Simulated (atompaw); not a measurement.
# Te: generating and testing a PAW (atompaw) potential

Do these settings give a usable potential? It is generated, then checked for scattering, ghosts and hardness.

Program: atompaw 4.2.0.5. Reference atom: PBE, scalar-relativistic, spherical and spin-unpolarised. All values are calculated.

**1. The atom and the settings**

Typed settings, in words:

- element: tellurium (Te, Z = 52)
- type: PAW
- frozen core: [Kr]
- valence charge: 16
- reference configuration: 4d10 5s2 5p4
- partial waves: 5s (bound): rc 1.70 bohr; 5s channel at 0.65 Ry: rc 1.70 bohr; 5p (bound): rc 2.05 bohr; 5p channel at 2.05 Ry: rc 2.05 bohr; 4d (bound): rc 1.75 bohr; 4d channel at 1.8 Ry: rc 2.05 bohr
- local potential: troulliermartins scheme with l = 3 at 1 Ry, radius 1.35 bohr
- core correction: smooth core density matched at 1.30 bohr
- augmentation charge: sinc compensation charge, radius 1.75 bohr; PAW radius 2.05 bohr; waves and projectors: custom polynom vanderbiltortho

The outer shells as boxes (Hund's rule for the drawing; the calculation is spin-unpolarised):

```
[Kr] core
4d [↑↓][↑↓][↑↓][↑↓][↑↓]
5s [↑↓]
5p [↑↓][↑ ][↑ ]
```

**2. Generation**

Te.input

```
Te 52
GGA-PBE scalarrelativistic loggrid 1500 logderivrange -5 5 251
5 5 4 0 0 0
5 1 4
0 0 0
c
c
c
c
v
c
c
c
v
c
v
2
2.05 1.75 1.35 1.30
y
0.65
n
y
2.05
n
y
1.8
n
custom polynom vanderbiltortho sinc
3 1 troulliermartins
1.70
1.70
2.05
2.05
1.75
2.05
PWSCFOUT
UPFDX 0.0125d0 UPFXMIN -7.d0 UPFZMESH 52.d0
END
```

The run is started by

```console
$ atompaw < Te.input > Te.log
```

What the program wrote to the file Te (summary file):

```text
 Completed calculations for Te (AE)

 Exchange-correlation type: GGA, Perdew-Burke-Ernzerhof

 Radial integration grid is logarithmic 
 r0 =   1.6774151E-04 h =   8.7225585E-03   n =      1500 rmax =   8.0000000E+01

 Scalar relativistic calculation

 AEatom converged in  34 iterations
   nz     =  52.00
   delta  =       2.781728838986E-15

 All Electron Orbital energies:         
  n  l      occupancy      energy
  1  0      2.0000000E+00 -2.3247109E+03
  2  0      2.0000000E+00 -3.5649339E+02
  3  0      2.0000000E+00 -7.0943618E+01
  4  0      2.0000000E+00 -1.2082281E+01
  5  0      2.0000000E+00 -1.1104622E+00
  2  1      6.0000000E+00 -3.2001236E+02
  3  1      6.0000000E+00 -5.9086363E+01
  4  1      6.0000000E+00 -8.4089131E+00
  5  1      4.0000000E+00 -4.3755969E-01
  3  2      1.0000000E+01 -4.1163048E+01
  4  2      1.0000000E+01 -3.0614359E+00

 Total energy
   Total                    :   -13588.96329560059894

 ---
 Completed calculations for Te (SC)

 Exchange-correlation type: GGA, Perdew-Burke-Ernzerhof

 Radial integration grid is logarithmic 
 r0 =   1.6774151E-04 h =   8.7225585E-03   n =      1500 rmax =   8.0000000E+01

 Scalar relativistic calculation

 SCatom converged in   4 iterations
   nz     =  52.00
   delta  =       1.618108183767E-16

 Valence Electron Orbital energies:         
  n  l      occupancy      energy
   5  0      2.0000000E+00 -1.1104622E+00
   5  1      4.0000000E+00 -4.3755969E-01
   4  2      1.0000000E+01 -3.0614359E+00

 Total energy
   Total                    :   -13588.96329556956880
   Valence                  :     -511.97401109891973

 PAW parameters: 
       lmax =            2
         rc =    2.0512972705125461     
        irc =         1080
   rc_shape =    1.7532171187566057     
    rc_vloc =    1.3613416489803940     
    rc_core =    1.3032386491452730     
   Vloc: Norm-conserving Troullier-Martins with l= 3;e=   1.0000E+00
   Projector type: polynomial pseudization + Vanderbilt ortho.
   Sinc^2 compensation charge shape zeroed at   1.7532E+00

 Number of basis functions     6
 No.   n  nodes  l      Energy         Cp coeff         Occ
  1    5    4    0   -0.1110462E+01  0.1623303E+02  0.2000000E+01
  2  999    5    0    0.6500000E+00  0.1177790E+01  0.0000000E+00
  3    5    3    1   -0.4375597E+00  0.5686949E+02  0.4000000E+01
  4  999    4    1    0.2050000E+01  0.2208619E+01  0.0000000E+00
  5    4    1    2   -0.3061436E+01  0.1736777E+01  0.1000000E+02
  6  999    2    2    0.1800000E+01 -0.8372998E+00  0.0000000E+00

 Eigenvalues of overlap operator (in the basis of projectors):
    1        1.31263419E-01
    2        6.74293581E-01
    3        1.43108005E+00
    4        6.16579451E+02
    5        1.15625064E+03
    6        3.48173110E+04

 Orbital leakage outside PAW augmentation regions
   orb  is_core?  %out_of_sphere
   1 0    T           0.00
   2 0    T          -0.00
   3 0    T           0.00
   4 0    T           0.03
   5 0    F          47.00
   2 1    T           0.00
   3 1    T           0.00
   4 1    T           0.13
   5 1    F          70.77
   3 2    T           0.00
   4 2    F           1.59

 Summary of PAW energies
   Total valence energy     :   -511.97402552245745
   Smooth energy            :     34.94390828890532
   One center               :   -546.91793381136279
   Smooth kinetic           :     35.94474904864067
   Vloc energy              :    -12.24438015419290
   Smooth exch-corr         :    -16.83154808535034
   One-center xc            :   -334.20032776282352
```

Run time: 4.3 s. Hardware: 1 thread, shared host.

All-electron and pseudo partial waves u(r) = r·R(r), from the program's wave files:

```
r (bohr)    4d AE   4d PS    5s AE    5s PS
   0.079  -0.2438  0.0009  -0.1766  -0.0342
   0.158  -0.5676  0.0069   0.0893  -0.0651
   0.237  -0.5330  0.0227   0.2624  -0.0894
   0.315  -0.2384  0.0512   0.1508  -0.1042
   0.394   0.1461  0.0950  -0.0764  -0.1077
   0.473   0.5018  0.1540  -0.2740  -0.0979
   0.552   0.7786  0.2265  -0.3820  -0.0739
   0.631   0.9653  0.3088  -0.3953  -0.0357
   0.710   1.0701  0.3961  -0.3333   0.0162
   0.788   1.1093  0.4813  -0.2234   0.0793
   0.867   1.1012  0.5603  -0.0861   0.1530
   0.946   1.0604  0.6262   0.0596   0.2339
   1.025   0.9991  0.6741   0.2013   0.3187
   1.104   0.9264  0.7007   0.3314   0.4039
   1.183   0.8485  0.7050   0.4457   0.4863
   1.262   0.7699  0.6879   0.5426   0.5626
   1.340   0.6945  0.6534   0.6208   0.6293
   1.419   0.6222  0.6053   0.6834   0.6862
   1.498   0.5548  0.5497   0.7306   0.7312
   1.577   0.4931  0.4921   0.7638   0.7639
   1.656   0.4369  0.4368   0.7851   0.7851
   1.735   0.3862  0.3862   0.7960   0.7960
   1.813   0.3412  0.3412   0.7980   0.7980
   1.892   0.3005  0.3005   0.7927   0.7927
   1.971   0.2643  0.2643   0.7812   0.7812
   2.050   0.2321  0.2321   0.7647   0.7647
```

**3. Logarithmic derivatives**

Taken from the files of the generation run. The phase is arctan(r·u′/u) with u = r·R, unwrapped, with energies in Ry. A pole is an energy at which the radial function vanishes at the test radius. The pseudo phase is shifted by a multiple of π to meet the all-electron one at the reference energy. Levels narrower than the energy grid can be missing from the poles. The last column is the largest difference on the grid between −1 and +1 Ry.

| channel | radius (bohr) | reference (Ry) | poles AE | poles PS | window around the reference with phases within 0.05 rad (Ry) | largest difference near zero (rad) |
| --- | --- | --- | --- | --- | --- | --- |
| s | 2.05 | -1.11 | 2.05 | 2.05 | the whole range | 0.000 |
| p | 2.05 | -0.44 | 3.91 | 3.90 | the whole range | 0.000 |
| d | 2.05 | -3.06 | -2.87 | -2.87 | the whole range | 0.003 |

Phases (rad) along the scan:

```
E (Ry)    d AE    d PS    p AE    p PS
 -5.00   1.323   1.321   1.321   1.318
 -4.52   1.296   1.294   1.303   1.301
 -4.04   1.249   1.246   1.281   1.279
 -3.56   1.101   1.097   1.253   1.252
 -3.08  -1.222  -1.222   1.218   1.217
 -2.60  -1.690  -1.691   1.170   1.169
 -2.12  -1.770  -1.773   1.102   1.102
 -1.64  -1.818  -1.820   0.998   0.998
 -1.16  -1.860  -1.863   0.822   0.821
 -0.68  -1.906  -1.909   0.490   0.490
 -0.20  -1.963  -1.966  -0.096  -0.096
  0.28  -2.041  -2.044  -0.703  -0.703
  0.76  -2.158  -2.160  -1.057  -1.057
  1.24  -2.352  -2.353  -1.246  -1.246
  1.72  -2.702  -2.702  -1.357  -1.357
  2.20  -3.273  -3.275  -1.430  -1.430
  2.68  -3.828  -3.838  -1.482  -1.482
  3.16  -4.161  -4.176  -1.522  -1.522
  3.64  -4.345  -4.364  -1.555  -1.555
  4.12  -4.457  -4.479  -1.583  -1.583
  4.60  -4.531  -4.557  -1.607  -1.609
```

**4. Cutoff and ghost test in a Bessel basis**

A separate test, outside the generator: the pseudo-atom's Hamiltonian at the reference potential is diagonalised in spherical Bessel functions j_l(qr) that vanish at 20 bohr, with q² up to the cutoff.

All-electron valence levels (Ry): 5s -1.1105, 5p -0.4376, 4d -3.0614. The lowest levels of each channel (Ry) by cutoff; the last column sums, over occupied levels, occupation times the distance from the level at 400 Ry. A positive value at high cutoff is not a bound level.

```csv
cutoff (Ry),s #1,s #2,p #1,p #2,d #1,f #1,Σ f·Δε (mRy)
8,-4.9086,-0.7053,-0.4353,0.0252,0.0545,0.1126,31979.3
18,-14.9822,-1.1084,-0.4388,-0.4249,-2.3696,0.1126,6927.4
30,-16.0054,-1.1099,-16.3330,-0.4375,-3.0548,0.1126,67.6
50,-16.1236,-1.1104,-22.2472,-0.4375,-3.0605,0.1126,9.4
70,-16.1312,-1.1105,-23.1598,-0.4376,-3.0612,0.1126,2.1
90,-16.1328,-1.1105,-23.2445,-0.4376,-3.0614,0.1126,0.5
110,-16.1337,-1.1105,-23.2535,-0.4376,-3.0614,0.1126,0.3
400,-16.1346,-1.1105,-23.2569,-0.4376,-3.0614,0.1126,0.0
```

The sum stays within 10 mRy from 50 Ry and within 1 mRy from 90 Ry. The sum leaves out empty levels, which can need more. Ghost test: ghost states, bound below the all-electron valence or empty levels of the same l: p at -316.4 eV, s at -219.5 eV.

**5. Results**

| quantity | value |
| --- | --- |
| cutoffs for 10 and 1 mRy, occupied levels | 50 Ry and 90 Ry |
| bound ghosts | p at -316.43 eV, s at -219.52 eV |
| largest phase difference near zero energy, channels read | 0.003 rad |
| lowest eigenvalue of the overlap (Bessel basis) | 0.202 (p) |
| share of valence orbitals outside the PAW sphere | 5s 47 %, 5p 71 %, 4d 2 % |
| UPF file | written |

**Reading.** It has a bound ghost (p, s), a state that the atom doesn't have, and that rules the file out. It counts as of middling hardness, with 50 Ry needed at the looser tolerance. The slowest occupied level is 4d: taken alone it needs 50 Ry to come within 1 mRy, against 21 Ry for 5s. Near zero energy the phases of the channels with partial waves agree within 0.003 rad. All of this concerns the isolated atom, not yet a solid.
